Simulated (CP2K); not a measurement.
# C2H4GaN (SMILES [GaH2][C]1=NC1) at PM6

What is the energy change on altering one bond length of C2H4GaN at PM6? 

The calculation is run with CP2K 2026.2.

2 further runs of the same task are left out: 2 set aside as unsound or not needed.

### 1 Starting point

The species is C2H4GaN (8 atoms), meant as a singlet with charge 0. As SMILES, `[GaH2][C]1=NC1`. Geometry: a GFN2-xTB relaxation, a rough one for these elements and not checked as a minimum.

Bond lengths: Ga1–C2 1.981 Å, C2–N3 1.269 Å, C2–C4 1.475 Å, N3–C4 1.475 Å, Ga1–H5 1.570 Å, Ga1–H6 1.561 Å, C4–H7 1.082 Å, C4–H8 1.083 Å. Some angles: Ga1–C2–N3 131.7°, Ga1–C2–C4 163.1°, N3–C2–C4 64.5°, C2–N3–C4 64.5°, C2–C4–N3 51.0°, C2–Ga1–H5 118.4°, C2–Ga1–H6 119.6°, C2–C4–H7 120.3°, C2–C4–H8 119.5°, N3–C4–H7 117.0°.

### 2 A single-point energy at PM6

Contents of gas.inp:

```
&GLOBAL
   PROJECT_NAME gas
   RUN_TYPE ENERGY
   PRINT_LEVEL MEDIUM
&END GLOBAL
&FORCE_EVAL
   METHOD Quickstep
   &DFT
      &QS
         METHOD PM6
         EPS_DEFAULT 1.0E-10
         &SE
            &COULOMB
               CUTOFF [angstrom] 50
               RC_RANGE [angstrom] 0
            &END COULOMB
            &EXCHANGE
               CUTOFF [angstrom] 50
               RC_RANGE [angstrom] 0
            &END EXCHANGE
         &END SE
      &END QS
      &POISSON
         PERIODIC NONE
         POISSON_SOLVER ANALYTIC
      &END POISSON
      &SCF
         SCF_GUESS ATOMIC
         EPS_SCF 1.0E-07
         MAX_SCF 40
         &OT
            MINIMIZER DIIS
            PRECONDITIONER FULL_ALL
         &END OT
         &OUTER_SCF
            EPS_SCF 1.0E-07
            MAX_SCF 5
         &END OUTER_SCF
      &END SCF
      &PRINT
         &MOMENTS
            PERIODIC F
            REFERENCE COM
            MAX_MOMENT 1
         &END MOMENTS
         &MO_CUBES
            NLUMO 1
            NHOMO -1
            WRITE_CUBE F
         &END MO_CUBES
         &HIRSHFELD OFF
         &END HIRSHFELD
      &END PRINT
   &END DFT
   &SUBSYS
      &CELL
         ABC 15 16.7 14.8
         PERIODIC NONE
      &END CELL
      &COORD
         Ga     6.562410     9.863165     7.508010
         C      7.557690     8.192225     7.885510
         N      8.400650     7.896715     8.787240
         C      8.186810     6.864935     7.755600
         H      6.396190    10.312805     6.012760
         H      6.012950    10.718515     8.692040
         H      8.987050     6.707965     7.043740
         H      7.632320     5.981485     8.046290
      &END COORD
   &END SUBSYS
&END FORCE_EVAL
```

Started as:

```console
$ OMP_NUM_THREADS=1 cp2k.psmp gas.inp > gas.out
```

The log of the run:

```text
CP2K| version string:                                       CP2K version 2026.2
[...]
 GLOBAL| Method name                                                        CP2K
[...]
 GLOBAL| Run type                                                         ENERGY
[...]
                             - Atoms:                                          8
[...]
                             - Spherical basis functions:                     20
[...]
 Number of electrons:                                                         20
[...]
     1 OT DIIS     0.15E+00    0.0     0.34658521       -15.7022124873 -1.57E+01
[...]
    11 OT DIIS     0.15E+00    0.0     0.00000003       -19.6758734771 -5.22E-13
  *** SCF run converged in    11 steps ***
  Core-core repulsion energy [eV]:                           1048.61644604699313
  Core Hamiltonian energy [eV]:                              -840.75910316249895
  Two-electron integral energy [eV]:                        -1486.53017756469012
  Electronic energy [eV]:                                   -1584.02419194484401
  Total energy [eV]:                                         -535.40774589785076
  Atomic reference energy [eV]:                               539.12361797634014
  Heat of formation [kcal/mol]:                                85.69005259242769
[...]
 SE_DIPOLE| Moment [Debye]          1.90284602      -1.14714989       1.99033380
 SE_DIPOLE| Derivative [a.u.]       0.00000000       0.00000000       0.00000000
 *** WARNING in qs_scf_post_se.F:140 :: Printing of MO cube files not ***
 *** implemented for Semi-Empirical method.                           ***
 ENERGY| Total FORCE_EVAL ( QS ) energy [hartree]            -19.675873477079701
[...]
```

It took 0.95 s on 1 thread of Arm Neoverse N1, shared host; peak memory 0.14 GiB.

### 3 The distorted shape at the same level

Contents of qs.inp:

```
&GLOBAL
    PROJECT_NAME qs
    RUN_TYPE ENERGY
    PRINT_LEVEL MEDIUM
&END

&FORCE_EVAL
    METHOD Quickstep
    &DFT
        &QS
            METHOD PM6
            EPS_DEFAULT 1.0E-10
            &SE
                &COULOMB
                    CUTOFF [angstrom] 50
                    RC_RANGE [angstrom] 0
                &END
                &EXCHANGE
                    CUTOFF [angstrom] 50
                    RC_RANGE [angstrom] 0
                &END
            &END
        &END
        &POISSON
            PERIODIC NONE
            POISSON_SOLVER ANALYTIC
        &END
        &SCF
            SCF_GUESS ATOMIC
            EPS_SCF 1.0E-07
            MAX_SCF 40
            &OT
                MINIMIZER DIIS
                PRECONDITIONER FULL_ALL
            &END
            &OUTER_SCF
                EPS_SCF 1.0E-07
                MAX_SCF 5
            &END
        &END
        &PRINT
            &MOMENTS
                PERIODIC F
                REFERENCE COM
                MAX_MOMENT 1
            &END
            &MO_CUBES
                NLUMO 1
                NHOMO -1
                WRITE_CUBE F
            &END
            &HIRSHFELD OFF
            &END
        &END
    &END
    &SUBSYS
        &CELL
            ABC 14.9 16.7 14.8
            PERIODIC NONE
        &END
        &COORD
            Ga     6.484930     9.905942     7.508010
            C      7.480210     8.235002     7.885510
            N      8.323170     7.939492     8.787240
            C      8.109330     6.907712     7.755600
            H      6.318710    10.355582     6.012760
            H      5.990430    10.675738     8.573610
            H      8.909571     6.750742     7.043740
            H      7.554840     6.024262     8.046290
        &END
    &END
&END
```

Started as:

```console
$ OMP_NUM_THREADS=1 cp2k.psmp -i qs.inp > qs.out 2>&1
```

The log of the run:

```text
CP2K| version string:                                       CP2K version 2026.2
[...]
 GLOBAL| Method name                                                        CP2K
[...]
 GLOBAL| Run type                                                         ENERGY
[...]
                             - Atoms:                                          8
[...]
                             - Spherical basis functions:                     20
[...]
 Number of electrons:                                                         20
[...]
     1 OT DIIS     0.15E+00    0.0     0.34970555       -15.6574615875 -1.57E+01
[...]
    11 OT DIIS     0.15E+00    0.0     0.00000003       -19.6748812463 -5.97E-13
  *** SCF run converged in    11 steps ***
  Core-core repulsion energy [eV]:                           1053.33993673715759
  Core Hamiltonian energy [eV]:                              -841.64564663144142
  Two-electron integral energy [eV]:                        -1494.15007206103041
  Electronic energy [eV]:                                   -1588.72068266195674
  Total energy [eV]:                                         -535.38074592479904
  Atomic reference energy [eV]:                               539.12361797634014
  Heat of formation [kcal/mol]:                                86.31268681177792
[...]
 SE_DIPOLE| Moment [Debye]          1.85294889      -1.07253658       2.06301782
 SE_DIPOLE| Derivative [a.u.]       0.00000000       0.00000000       0.00000000
 *** WARNING in qs_scf_post_se.F:140 :: Printing of MO cube files not ***
 *** implemented for Semi-Empirical method.                           ***
 ENERGY| Total FORCE_EVAL ( QS ) energy [hartree]            -19.674881246284162
[...]
```

Run time: 0.99 s. Hardware: 1 thread of Arm Neoverse N1, shared host; peak memory 0.14 GiB.

### 4 What came out

At PM6:

| quantity | value |
| --- | --- |
| first shape: total energy | -19.67587 Eh |
| first shape: dipole moment | 2.98 D |
| first shape: heat of formation | 85.7 kcal/mol |
| distorted shape: total energy | -19.67488 Eh |
| distorted shape: dipole moment | 2.97 D |
| distorted shape: heat of formation | 86.3 kcal/mol |
| energy change with the Ga1–H6 bond shortened from 1.561 to 1.404 Å | 0.027 eV |

In words: With the Ga1–H6 bond shortened from 1.561 to 1.404 Å the energy rises by 0.03 eV (2.6 kJ/mol). The first shape isn't relaxed at this level, so the change isn't measured from a minimum.
